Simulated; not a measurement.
# C2H7SSb: molecular dynamics

The plan is to follow the molecule's vibrations and see whether its bonds hold. The start is relaxed first. Runs: 150 steps of 0.5 fs at constant energy, with velocities drawn for 3000 K; 150 steps of 1 fs at constant energy, with velocities drawn for 700 K. SMILES of the start: [CH3][Sb]([CH3])[SH].

Program: an electronic-structure code. Level of theory: UKS PBE/def2-SVP. These are calculated values, not measurements.

## (1) The system as given

Bond lengths: C1–Sb2 2.107 Å, Sb2–C3 2.139 Å, Sb2–S4 2.395 Å, C1–H5 1.118 Å, C1–H6 1.097 Å, C1–H7 1.138 Å, C3–H8 1.065 Å, C3–H9 1.119 Å, C3–H10 1.136 Å, S4–H11 1.350 Å. Angles (14 of 16 angles, heavy atoms first): C1–Sb2–C3 90.7°, C1–Sb2–S4 93.1°, C3–Sb2–S4 91.0°, Sb2–C1–H5 111.8°, Sb2–C1–H6 114.5°, Sb2–C1–H7 110.1°, Sb2–C3–H8 113.3°, Sb2–C3–H9 112.3°, Sb2–C3–H10 111.3°, Sb2–S4–H11 96.0°, H5–C1–H6 108.8°, H5–C1–H7 104.0°, H6–C1–H7 106.9°, H8–C3–H9 107.4°.

Coordinates:

```xyz
11

C    -1.0240    1.3096   -0.3542
Sb    0.3519   -0.0516   -1.1882
C     1.2956   -0.3015    0.7152
S    -1.0676   -1.9362   -0.7780
H    -0.5638    2.3139   -0.1845
H    -1.4908    0.9713    0.5796
H    -1.8677    1.5136   -1.0902
H     0.6052   -0.4477    1.5126
H     2.0082   -1.1645    0.7264
H     1.9207    0.6072    0.9893
H    -0.1023   -2.8712   -0.9075
```

## (2) Preparing the start

Contents of input.yaml:

```yaml
crystal:
  periodic: [false, false, false]
  atoms:
    - { symbol: C, position_ang: [-1.024, 1.3096, -0.3542] }
    - { symbol: Sb, position_ang: [0.3519, -0.0516, -1.1882] }
    - { symbol: C, position_ang: [1.2956, -0.3015, 0.7152] }
    - { symbol: S, position_ang: [-1.0676, -1.9362, -0.778] }
    - { symbol: H, position_ang: [-0.5638, 2.3139, -0.1845] }
    - { symbol: H, position_ang: [-1.4908, 0.9713, 0.5796] }
    - { symbol: H, position_ang: [-1.8677, 1.5136, -1.0902] }
    - { symbol: H, position_ang: [0.6052, -0.4477, 1.5126] }
    - { symbol: H, position_ang: [2.0082, -1.1645, 0.7264] }
    - { symbol: H, position_ang: [1.9207, 0.6072, 0.9893] }
    - { symbol: H, position_ang: [-0.1023, -2.8712, -0.9075] }
magnetization:
  spin_polarized: true
basis:
  gaussian: { orbitals: def2-SVP }
hamiltonian:
  xc: pbe
relax:
  f_tol: 0.02
  max_steps: 40
```

Started as:

```bash
dft run input.yaml --threads 2 --pin off --max-ram 3072MiB --backend cpu --events-out ev --progress --plain --runs-dir out
```

Output (excerpt; [...] marks lines left out):

```text
Warning: RAYON_NUM_THREADS=2 ignored (pool sized by the plan → 2); use --threads N
[...]
Functional definition: PBE
[...]
1243 factors; their error is unknown
[...]
mean field -19548.40630743 eV, -718.3906814122 hartree, gradient 3.4e-5 eV, S^2 0.000000; 0 other end points of the search recorded, 0 dependent functions left out
[...]
reference -19548.40634129 eV, -718.3906826568 hartree; 29, 29 occupied and 78, 78 virtual orbitals, 1243 factors
relax step   1: F+E_penalty+E_count = -19548.40630743 eV  Δ(F+E_penalty+E_count) = +0.000e0 eV  max|allowed force component| = 2.551e0 eV/Å  Δτ_max = 0.0000 Å  (30 SCF iters, accepted)
[...]
relax step   4: F+E_penalty+E_count = -19548.69535441 eV  Δ(F+E_penalty+E_count) = -2.691e-2 eV  max|allowed force component| = 2.272e-1 eV/Å  Δτ_max = 0.1999 Å  (30 SCF iters, accepted)
[...]
relax step   7: F+E_penalty+E_count = -19548.72202327 eV  Δ(F+E_penalty+E_count) = -5.980e-3 eV  max|allowed force component| = 9.023e-2 eV/Å  Δτ_max = 0.1401 Å  (30 SCF iters, accepted)
[...]
relax step  10: F+E_penalty+E_count = -19548.72433490 eV  Δ(F+E_penalty+E_count) = -1.061e-3 eV  max|allowed force component| = 2.046e-2 eV/Å  Δτ_max = 0.0688 Å  (29 SCF iters, accepted)
[...]
relax step  13: F+E_penalty+E_count = -19548.72474485 eV  Δ(F+E_penalty+E_count) = +3.543e-5 eV  max|allowed force component| = 5.284e-2 eV/Å  Δτ_max = 0.0193 Å  (30 SCF iters, rejected (line search))
[...]
relax step  14: F+E_penalty+E_count = -19548.72485219 eV  Δ(F+E_penalty+E_count) = -7.192e-5 eV  max|allowed force component| = 4.054e-3 eV/Å  Δτ_max = 0.0097 Å  (25 SCF iters, accepted)
1243 factors; their error is unknown
mean field -19548.72485219 eV, -718.4023877164 hartree, gradient 2.2e-5 eV, S^2 0.000000; 1 other end points of the search recorded, 0 dependent functions left out
[...]
reference -19548.72488733 eV, -718.4023890076 hartree; 29, 29 occupied and 78, 78 virtual orbitals, 1243 factors
Total energy: -19548.72488733 eV, -718.4023890076 hartree
Atom 0 at    -1.063916     1.280590    -0.401589 Å, force     0.002770    -0.000005    -0.000378 eV/Å
Atom 1 at     0.425099    -0.202051    -1.034520 Å, force    -0.001304    -0.000678     0.004054 eV/Å
Atom 2 at     1.455675    -0.195303     0.903470 Å, force    -0.000677     0.001221    -0.002343 eV/Å
Atom 3 at    -1.002605    -2.172852    -0.525266 Å, force     0.000595    -0.000315     0.000570 eV/Å
Atom 4 at    -0.570240     2.268468    -0.305543 Å, force    -0.001147     0.000498    -0.000956 eV/Å
Atom 5 at    -1.501820     0.988559     0.571931 Å, force    -0.000052    -0.000659     0.000045 eV/Å
Atom 6 at    -1.864116     1.343148    -1.163280 Å, force    -0.000616     0.000879     0.000065 eV/Å
Atom 7 at     0.722475    -0.309353     1.724595 Å, force     0.000474     0.000214    -0.000934 eV/Å
Atom 8 at     2.179125    -1.032054     0.935072 Å, force     0.000472     0.000757     0.000906 eV/Å
Atom 9 at     1.998892     0.764058     1.019988 Å, force    -0.000108    -0.001643     0.000611 eV/Å
Atom 10 at    -0.713170    -2.790310    -1.704360 Å, force    -0.000408    -0.000270    -0.001643 eV/Å
Dipole moment:     0.210057     0.266183    -0.094078 e Å
```

Run time: 84 s. Hardware: 2 threads of Arm Neoverse N1, shared host; peak memory 0.18 GiB.

The steps of the relaxation:

| step | energy from step 1 (eV) | largest force component (eV/Å) |
| --- | --- | --- |
| 1 | 0.0000 | 2.5512 |
| 2 | -0.2025 | 0.6735 |
| 3 | -0.2621 | 0.2765 |
| 4 | -0.2890 | 0.2272 |
| 5 | -0.3045 | 0.0685 |
| 6 | -0.3097 | 0.1694 |
| 7 | -0.3157 | 0.0902 |
| 8 | -0.3164 | 0.1364 |
| 9 | -0.3170 | 0.1033 |
| 10 | -0.3180 | 0.0205 |
| 11 | -0.3184 | 0.0041 |
| 12 | -0.3185 | 0.0232 |
| 13x | -0.3184 | 0.0528 |
| 14 | -0.3185 | 0.0041 |

Step 1 is the start. 1 step was tried and not accepted (marked x).

After: Bond lengths: C1–Sb2 2.195 Å, Sb2–C3 2.195 Å, Sb2–S4 2.486 Å, C1–H5 1.109 Å, C1–H6 1.107 Å, C1–H7 1.107 Å, C3–H8 1.107 Å, C3–H9 1.107 Å, C3–H10 1.109 Å, S4–H11 1.362 Å. Angles (14 of 16 angles, heavy atoms first): C1–Sb2–C3 93.5°, C1–Sb2–S4 95.0°, C3–Sb2–S4 95.2°, Sb2–C1–H5 109.0°, Sb2–C1–H6 110.1°, Sb2–C1–H7 109.3°, Sb2–C3–H8 110.1°, Sb2–C3–H9 109.3°, Sb2–C3–H10 109.0°, Sb2–S4–H11 93.4°, H5–C1–H6 109.6°, H5–C1–H7 109.3°, H6–C1–H7 109.5°, H8–C3–H9 109.5°.

## (3) Run 1

150 steps of 0.5 fs at constant energy, with velocities drawn for 3000 K, from the relaxed start.

Contents of input.yaml:

```yaml
crystal:
  periodic: [false, false, false]
  atoms:
    - { symbol: C, position_ang: [-1.063916, 1.28059, -0.401589] }
    - { symbol: Sb, position_ang: [0.425099, -0.202051, -1.03452] }
    - { symbol: C, position_ang: [1.455675, -0.195303, 0.90347] }
    - { symbol: S, position_ang: [-1.002605, -2.172852, -0.525266] }
    - { symbol: H, position_ang: [-0.57024, 2.268468, -0.305543] }
    - { symbol: H, position_ang: [-1.50182, 0.988559, 0.571931] }
    - { symbol: H, position_ang: [-1.864116, 1.343148, -1.16328] }
    - { symbol: H, position_ang: [0.722475, -0.309353, 1.724595] }
    - { symbol: H, position_ang: [2.179125, -1.032054, 0.935072] }
    - { symbol: H, position_ang: [1.998892, 0.764058, 1.019988] }
    - { symbol: H, position_ang: [-0.71317, -2.79031, -1.70436] }
magnetization:
  spin_polarized: true
basis:
  gaussian: { orbitals: def2-SVP }
hamiltonian:
  xc: pbe
md:
  timestep: 0.5
  n_steps: 150
  ensemble: nve
  temperature: 3000.0
  initial_velocities: maxwell_boltzmann
  seed: 591597
```

Started as:

```bash
dft run input.yaml --threads 2 --pin off --max-ram 3072MiB --backend cpu --events-out ev --progress --plain --runs-dir out
```

Output (excerpt; [...] marks lines left out):

```text
Warning: RAYON_NUM_THREADS=2 ignored (pool sized by the plan → 2); use --threads N
[...]
[... 1 set-up line as earlier in the session ...]
[...]
1243 factors; their error is unknown
[...]
mean field -19548.72486097 eV, -718.4023880390 hartree, gradient 1.3e-5 eV, S^2 0.000000; 0 other end points of the search recorded, 0 dependent functions left out
[...]
reference -19548.72489636 eV, -718.4023893396 hartree; 29, 29 occupied and 78, 78 virtual orbitals, 1243 factors
md step     0: t =     0.00 fs  T =  3000.0 K  F+E_penalty+E_count = -19548.72486097 eV  E_kin = 3.490020 eV  conserved = -19545.23484100 eV  (31 SCF iters)
[...]
md step    18: t =     9.00 fs  T =  1747.9 K  F+E_penalty+E_count = -19547.25349893 eV  E_kin = 2.033436 eV  conserved = -19545.22006289 eV  (30 SCF iters)
[...]
md step    36: t =    18.00 fs  T =  1833.9 K  F+E_penalty+E_count = -19547.36012411 eV  E_kin = 2.133448 eV  conserved = -19545.22667625 eV  (32 SCF iters)
[...]
md step    54: t =    27.00 fs  T =  1767.7 K  F+E_penalty+E_count = -19547.28595094 eV  E_kin = 2.056461 eV  conserved = -19545.22949039 eV  (32 SCF iters)
[...]
md step    72: t =    36.00 fs  T =  1077.5 K  F+E_penalty+E_count = -19546.47482930 eV  E_kin = 1.253479 eV  conserved = -19545.22135044 eV  (33 SCF iters)
md step    73: t =    36.50 fs  T =  1061.8 K  F+E_penalty+E_count = -19546.45682460 eV  E_kin = 1.235190 eV  conserved = -19545.22163423 eV  (32 SCF iters)
md step    74: t =    37.00 fs  T =  1113.7 K  F+E_penalty+E_count = -19546.52016026 eV  E_kin = 1.295594 eV  conserved = -19545.22456587 eV  (33 SCF iters)
```

## (4) The log goes on: dynamics from the start

The log, continued (excerpt; [...] marks lines left out):

```text
md step    75: t =    37.50 fs  T =  1197.0 K  F+E_penalty+E_count = -19546.62007105 eV  E_kin = 1.392487 eV  conserved = -19545.22758444 eV  (32 SCF iters)
[...]
md step    94: t =    47.00 fs  T =  1264.9 K  F+E_penalty+E_count = -19546.69598584 eV  E_kin = 1.471472 eV  conserved = -19545.22451379 eV  (33 SCF iters)
[...]
md step   113: t =    56.50 fs  T =  1045.5 K  F+E_penalty+E_count = -19546.44417633 eV  E_kin = 1.216243 eV  conserved = -19545.22793310 eV  (36 SCF iters)
[...]
md step   132: t =    66.00 fs  T =  1049.9 K  F+E_penalty+E_count = -19546.44856380 eV  E_kin = 1.221380 eV  conserved = -19545.22718396 eV  (66 SCF iters)
[...]
md step   149: t =    74.50 fs  T =  1318.9 K  F+E_penalty+E_count = -19546.76052290 eV  E_kin = 1.534380 eV  conserved = -19545.22614311 eV  (35 SCF iters)
[...]
Atom 1 at     0.533173    -0.231075    -0.916818 Å, force    -1.606873     0.118876    -1.088822 eV/Å
Atom 2 at     1.968175     0.561026     0.542681 Å, force     2.416946    -0.582708    -1.220857 eV/Å
Atom 3 at    -1.555767    -2.251612    -0.943852 Å, force     0.498283     1.634738     0.623589 eV/Å
Atom 4 at    -1.102674     1.808111     0.552993 Å, force     0.543228    -0.335746     0.541505 eV/Å
Atom 5 at    -1.727721     0.088142     0.289384 Å, force    -1.127444    -0.914415     1.179863 eV/Å
Atom 6 at    -2.028876     1.454028    -0.892288 Å, force     1.680677    -1.411684     0.884618 eV/Å
Atom 7 at     1.583965     1.514865     0.849038 Å, force    -0.359374     1.298345     0.054249 eV/Å
Atom 8 at     2.107381     0.026758     1.474517 Å, force     0.283696    -0.716027     0.647898 eV/Å
Atom 9 at     3.057035     0.678445    -0.015320 Å, force    -2.515474    -0.307418     1.197862 eV/Å
Atom 10 at    -0.874787    -3.364524    -1.170983 Å, force     0.678791    -0.845392    -0.201016 eV/Å
Dipole moment:     0.523873     0.326329     0.152891 e Å
```

Run time: 14 min. Hardware: 2 threads of Arm Neoverse N1, shared host; peak memory 0.2 GiB.

## (5) Frames and traces

The trajectory, every 11 steps (energies from step 0):

| time (fs) | T (K) | potential energy change (meV/atom) | total energy change (meV/atom) |
| --- | --- | --- | --- |
| 0.0 | 3000 | 0.0 | 0.00 |
| 5.5 | 2275 | 77.4 | 0.66 |
| 11.0 | 2182 | 86.7 | 0.11 |
| 16.5 | 1830 | 124.4 | 0.68 |
| 22.0 | 2141 | 91.2 | 0.39 |
| 27.5 | 1780 | 129.5 | 0.53 |
| 33.0 | 1432 | 166.4 | 0.55 |
| 38.5 | 1316 | 178.7 | 0.57 |
| 44.0 | 1437 | 166.0 | 0.71 |
| 49.5 | 1212 | 189.7 | 0.58 |
| 55.0 | 944 | 218.2 | 0.81 |
| 60.5 | 909 | 221.7 | 0.62 |
| 66.0 | 1050 | 206.9 | 0.70 |
| 71.5 | 1236 | 187.2 | 0.66 |
| 75.0 | 1346 | 175.6 | 0.74 |

time (fs), T (K) and a bar:
```
      0.0       3000 ##############################
      3.5       2253 ###################
      6.5       2151 ##################
     10.0       1966 ###############
     13.0       1726 ############
     16.5       1830 #############
     19.5       1778 #############
     23.0       2134 ##################
     26.0       1648 ###########
     29.5       1550 #########
     32.5       1359 #######
     36.0       1077 ###
     39.0       1329 ######
     42.5       1266 #####
     45.5       1542 #########
     49.0       1200 ####
     52.0       1042 ##
     55.5        978 #
     58.5        926 #
     62.0        882 
     65.0       1015 ##
     68.5       1167 ####
     71.5       1236 #####
     75.0       1346 #######
```

## (6) Snapshots as a file

Positions (Å) and forces (eV/Å):

```xyz
11
time_fs=9.5 T=1829 dE=1.3743
C    -1.111    0.976   -0.345    1.168    2.637   -4.036
Sb    0.427   -0.227   -1.025    0.982   -0.045    0.784
C     1.550   -0.017    0.940    2.264    1.637   -2.753
S    -1.062   -2.038   -0.604   -0.661   -0.855    0.372
H    -0.557    1.860   -0.096    1.091    1.406    0.331
H    -1.666    0.944    0.486   -2.754   -1.476    3.848
H    -1.703    1.425   -1.170   -0.366   -0.565   -0.104
H     1.196    0.043    1.947   -1.141    0.271    1.021
H     2.152   -0.933    0.868    0.636   -0.101    0.156
H     2.269    0.953    0.688   -1.445   -2.226    0.737
H    -0.409   -2.860   -1.431    0.226   -0.683   -0.355
11
time_fs=19.0 T=1792 dE=1.4150
C    -1.195    0.873   -0.281   -0.940    0.778   -2.657
Sb    0.438   -0.252   -1.010    2.177    0.844    0.101
C     1.675    0.131    0.918    2.864    1.536   -3.492
S    -1.127   -1.940   -0.687   -0.097   -3.017    0.175
H    -0.563    1.608    0.156   -0.194    1.752    0.931
H    -1.840    0.319    0.371   -0.406   -0.523    1.057
H    -1.814    1.188   -1.193    0.675    0.204    1.084
H     1.271    0.469    1.840   -0.896    0.290    1.311
H     2.347   -0.732    0.998    0.018   -0.480    0.460
H     2.533    1.003    0.531   -2.379   -1.932    0.890
H    -0.276   -3.023   -0.999   -0.821    0.549    0.141
11
time_fs=28.0 T=1756 dE=1.4537
C    -1.301    0.853   -0.217   -1.359    0.240    0.133
Sb    0.461   -0.270   -0.996    2.064    2.170   -0.105
C     1.828    0.246    0.836   -0.535    0.852   -0.857
S    -1.200   -1.910   -0.761   -0.550   -3.130    0.684
H    -1.223    1.702    0.567    0.299   -1.103   -0.984
H    -1.701   -0.161    0.253   -0.219    2.486   -0.375
H    -1.960    1.250   -1.111    0.946   -0.806    1.453
H     1.142    0.690    1.571   -0.206    0.253    0.178
H     2.350   -0.563    1.368    0.466   -0.168   -0.344
H     2.479    1.101    0.390   -0.593   -1.394    0.622
H    -0.498   -3.103   -0.537   -0.312    0.598   -0.404
11
time_fs=37.5 T=1197 dE=2.1048
C    -1.409    0.869   -0.139   -3.046   -1.338    1.201
Sb    0.498   -0.275   -0.981   -0.357    1.563    0.420
C     1.905    0.346    0.748   -3.236   -1.439    1.419
S    -1.295   -1.945   -0.822   -0.541   -0.497   -0.025
H    -1.671    1.582    0.749    1.494   -0.263   -1.243
H    -2.047   -0.094    0.320    1.606    2.043   -1.245
H    -2.089    1.207   -1.009    1.011   -0.228    0.712
H     1.079    0.939    1.238    0.911   -0.248    0.203
H     2.439   -0.310    1.461   -0.275   -0.253   -0.130
H     2.571    0.990    0.282    1.772    1.668   -1.463
H    -0.775   -3.059   -0.330    0.662   -1.008    0.151
11
time_fs=47.0 T=1265 dE=2.0289
C    -1.562    0.872   -0.056    1.363   -1.207    0.535
Sb    0.533   -0.269   -0.963   -2.008    0.654    0.295
C     1.907    0.435    0.652   -3.845   -1.165    4.309
S    -1.396   -2.016   -0.872    0.493   -0.113    0.200
H    -1.165    1.710    0.618   -0.769   -1.089   -0.363
H    -2.237   -0.046    0.291    1.509    1.991   -0.147
H    -1.923    1.269   -0.992   -0.555    0.539   -0.725
H     1.342    1.289    1.230    0.886   -1.355   -0.834
H     2.423   -0.232    1.412   -0.677    0.221   -0.540
H     2.638    0.836    0.094    3.328    1.958   -2.724
H    -0.862   -3.119   -0.310    0.274   -0.433   -0.005
11
time_fs=56.0 T=1014 dE=2.3183
C    -1.593    0.892   -0.059    3.990   -1.549    1.582
Sb    0.554   -0.259   -0.945   -3.073    0.169   -0.462
C     1.891    0.516    0.592    1.266    0.329    1.125
S    -1.476   -2.095   -0.910    1.549   -0.754    0.971
H    -0.937    1.523    0.521    0.081    0.739    0.867
H    -2.155    0.185    0.527   -0.555   -0.617    0.015
H    -1.918    1.403   -0.869   -1.907    1.636   -3.057
H     1.720    1.507    1.196   -0.199   -1.560   -0.911
H     2.217   -0.327    1.301   -0.076    1.020   -0.637
H     2.736    0.730   -0.169   -0.598   -0.262    1.078
H    -0.835   -3.265   -0.426   -0.476    0.849   -0.570
11
time_fs=65.5 T=1037 dE=2.2909
C    -1.459    0.923   -0.099    2.578    0.601   -1.042
Sb    0.555   -0.246   -0.928   -3.409    0.389   -0.807
C     1.910    0.572    0.551    2.676   -0.725   -0.561
S    -1.533   -2.178   -0.934    1.284    0.264    0.585
H    -1.032    1.576    0.651    0.487    1.010    0.239
H    -2.076    0.322    0.469   -1.297   -2.686    1.474
H    -2.184    1.422   -0.724    0.083    0.728   -1.210
H     1.759    1.575    1.054   -0.100   -0.809   -0.363
H     2.125   -0.276    1.262    0.024    0.745    0.096
H     2.923    0.581   -0.172   -2.229    0.276    1.738
H    -0.841   -3.355   -0.761   -0.097    0.207   -0.150
11
time_fs=75.0 T=1346 dE=1.9320
C    -1.260    0.947   -0.117   -0.492    2.061   -2.619
Sb    0.533   -0.231   -0.917   -1.607    0.119   -1.089
C     1.968    0.561    0.543    2.417   -0.583   -1.221
S    -1.556   -2.252   -0.944    0.498    1.635    0.624
H    -1.103    1.808    0.553    0.543   -0.336    0.541
H    -1.728    0.088    0.289   -1.127   -0.914    1.180
H    -2.029    1.454   -0.892    1.681   -1.412    0.885
H     1.584    1.515    0.849   -0.359    1.298    0.054
H     2.107    0.027    1.474    0.284   -0.716    0.648
H     3.057    0.678   -0.015   -2.515   -0.307    1.198
H    -0.875   -3.365   -1.171    0.679   -0.845   -0.201
```

On run 1: The temperature starts at 3000 K and averages 1143 K in the second half, where it ranges from 874 to 1551 K. About half is expected from a start at a minimum: kinetic energy passes into potential energy until both shares match. The total energy strays from its start by at most 1.34 meV/atom, 0.9 % of the mean kinetic energy, which is good for a step of 0.5 fs. No bond forms or breaks.

## (7) Run 2

150 steps of 1 fs at constant energy, with velocities drawn for 700 K, from the relaxed start.

input.yaml: that of step 3 with these lines changed.

```diff
@@ -21,7 +21,7 @@
 md:
-  timestep: 0.5
+  timestep: 1.0
   n_steps: 150
   ensemble: nve
-  temperature: 3000.0
+  temperature: 700.0
   initial_velocities: maxwell_boltzmann
-  seed: 591597
+  seed: 672693
```

Started as:

```bash
dft run input.yaml --threads 2 --pin off --max-ram 3072MiB --backend cpu --events-out ev --progress --plain --runs-dir out
```

Output (excerpt; [...] marks lines left out):

```text
Warning: RAYON_NUM_THREADS=2 ignored (pool sized by the plan → 2); use --threads N
[...]
[... 1 set-up line as earlier in the session ...]
[...]
1243 factors; their error is unknown
[...]
mean field -19548.72486097 eV, -718.4023880390 hartree, gradient 1.3e-5 eV, S^2 0.000000; 0 other end points of the search recorded, 0 dependent functions left out
[...]
reference -19548.72489636 eV, -718.4023893396 hartree; 29, 29 occupied and 78, 78 virtual orbitals, 1243 factors
md step     0: t =     0.00 fs  T =   700.0 K  F+E_penalty+E_count = -19548.72486097 eV  E_kin = 0.814338 eV  conserved = -19547.91052298 eV  (31 SCF iters)
[...]
md step    18: t =    18.00 fs  T =   361.9 K  F+E_penalty+E_count = -19548.32431882 eV  E_kin = 0.421024 eV  conserved = -19547.90329480 eV  (30 SCF iters)
[...]
md step    36: t =    36.00 fs  T =   482.8 K  F+E_penalty+E_count = -19548.46867042 eV  E_kin = 0.561661 eV  conserved = -19547.90700915 eV  (30 SCF iters)
[...]
md step    54: t =    54.00 fs  T =   388.2 K  F+E_penalty+E_count = -19548.35754263 eV  E_kin = 0.451616 eV  conserved = -19547.90592625 eV  (31 SCF iters)
[...]
md step    72: t =    72.00 fs  T =   467.5 K  F+E_penalty+E_count = -19548.44948233 eV  E_kin = 0.543854 eV  conserved = -19547.90562828 eV  (31 SCF iters)
md step    73: t =    73.00 fs  T =   464.2 K  F+E_penalty+E_count = -19548.44551818 eV  E_kin = 0.540033 eV  conserved = -19547.90548512 eV  (31 SCF iters)
md step    74: t =    74.00 fs  T =   463.2 K  F+E_penalty+E_count = -19548.44521756 eV  E_kin = 0.538834 eV  conserved = -19547.90638388 eV  (31 SCF iters)
```

(Part 1 of 2 ends here.)
